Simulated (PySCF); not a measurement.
# HF-D3(BJ)/ma-def2-SVP (core potential) run of AgF (SMILES [F][Ag])

Aim: the vertical singlet–triplet gap of AgF at HF-D3(BJ)/ma-def2-SVP (core potential), from 2 runs. Input form: a Python script.

Program for the calculation: PySCF 2.14.0.

6 further runs of the same task are left out: 2 that didn't finish, 4 set aside as unsound or not needed.

### 1 The molecule

AgF has 2 atoms, charge 0, and is taken as a singlet. As SMILES, `[F][Ag]`. The shape is that of a PBE0-D4/def2-TZVP optimisation.

Bond lengths: F1–Ag2 1.986 Å.

### 2 The stability of the SCF solution at HF-D3(BJ)/ma-def2-SVP (core potential)

The input, input.py:

```python
from pyscf import gto

molecule = gto.Mole()
molecule.atom = [
    ('F', (0.860000, -0.334300, 0.425600)),
    ('Ag', (-0.830500, 0.274100, -0.421500)),
]
molecule.basis = 'ma-def2-svp'
molecule.symmetry = True
molecule.charge = 0
molecule.ecp = {'Ag': 'def2-svp'}
molecule.spin = 0
molecule.max_memory = 1860
molecule.verbose = 3
molecule.build()

mf = molecule.RHF()
mf.max_cycle = 100
mf.disp = 'd3bj'
mf.kernel()
if not mf.converged:
    mf = mf.newton().run(mf.mo_coeff, mf.mo_occ)

e_tot = mf.e_tot
print('E = %.10f Eh' % e_tot)
mo_i, mo_e, stable_i, stable_e = mf.stability(internal=True, external=True, return_status=True)
print('stable: internal', stable_i, 'external', stable_e)
```

The run is started by

```bash
OMP_NUM_THREADS=1 python input.py
```

Standard output:

```text
converged SCF energy = -245.441152162341
E = -245.4411521623 Eh
<class 'pyscf.scf.hf_symm.SymAdaptedRHF'> wavefunction is stable in the internal stability analysis
<class 'pyscf.scf.hf_symm.SymAdaptedRHF'> wavefunction is stable in the real -> complex stability analysis
<class 'pyscf.scf.hf_symm.SymAdaptedRHF'> wavefunction is stable in the RHF/RKS -> UHF/UKS stability analysis
stable: internal True external True
```

Wall time 1 s (1 thread of Arm Neoverse V2, shared host); peak memory 0.13 GiB.

### 3 The triplet at the same level

The input, calc.py:

```python
from pyscf import gto

mol = gto.M(
    atom=[
    ('F', (0.860000, -0.334300, 0.425600)),
    ('Ag', (-0.830500, 0.274100, -0.421500)),
],
    symmetry=True,
    max_memory=1860,
    verbose=3,
    basis='ma-def2-svp',
    ecp={'Ag': 'def2-svp'},
    charge=0,
    spin=2,
)

calc0 = mol.UHF()
calc0.max_cycle = 100
calc0.disp = 'd3bj'
calc0.kernel()
if not calc0.converged:
    calc0 = calc0.newton().run(calc0.mo_coeff, calc0.mo_occ)

e_tot = calc0.e_tot
print('Final energy', e_tot)
mo_i, mo_e, stable_i, stable_e = calc0.stability(internal=True, external=True, return_status=True)
print('stable: internal', stable_i, 'external', stable_e)
```

The run is started by

```bash
OMP_NUM_THREADS=1 python calc.py
```

Standard output:

```text
converged SCF energy = -245.336001065321  <S^2> = 2.0116762  2S+1 = 3.007774
Final energy -245.33600106532074
<class 'pyscf.scf.uhf_symm.SymAdaptedUHF'> wavefunction is stable in the internal stability analysis
<class 'pyscf.scf.uhf_symm.SymAdaptedUHF'> wavefunction is stable in the real -> complex stability analysis
<class 'pyscf.scf.uhf_symm.SymAdaptedUHF'> wavefunction has an UHF/UKS -> GHF/GKS instability
stable: internal True external False
```

Wall time 1.2 s (1 thread of Arm Neoverse V2, shared host); peak memory 0.13 GiB.

### 4 Summary of results

At HF-D3(BJ)/ma-def2-SVP (core potential):

| quantity | value |
| --- | --- |
| singlet: total energy | -245.44115 Eh |
| singlet: dipole moment | 7.50 D |
| singlet: HOMO energy | -11.76 eV |
| singlet: LUMO energy | -0.72 eV |
| singlet: HOMO–LUMO gap | 11.04 eV |
| singlet: dispersion energy | -13.98 kJ/mol |
| triplet: total energy | -245.33600 Eh |
| triplet: dipole moment | 3.12 D |
| triplet: HOMO energy (highest over α and β) | -8.21 eV |
| triplet: LUMO energy (lowest over α and β) | -1.45 eV |
| triplet: dispersion energy | -13.98 kJ/mol |
| triplet: ⟨S²⟩ | 2.012 |
| vertical energy of the triplet above the singlet | 2.861 eV |

What this shows: At this shape the triplet lies 2.86 eV (66 kcal/mol) above the singlet.
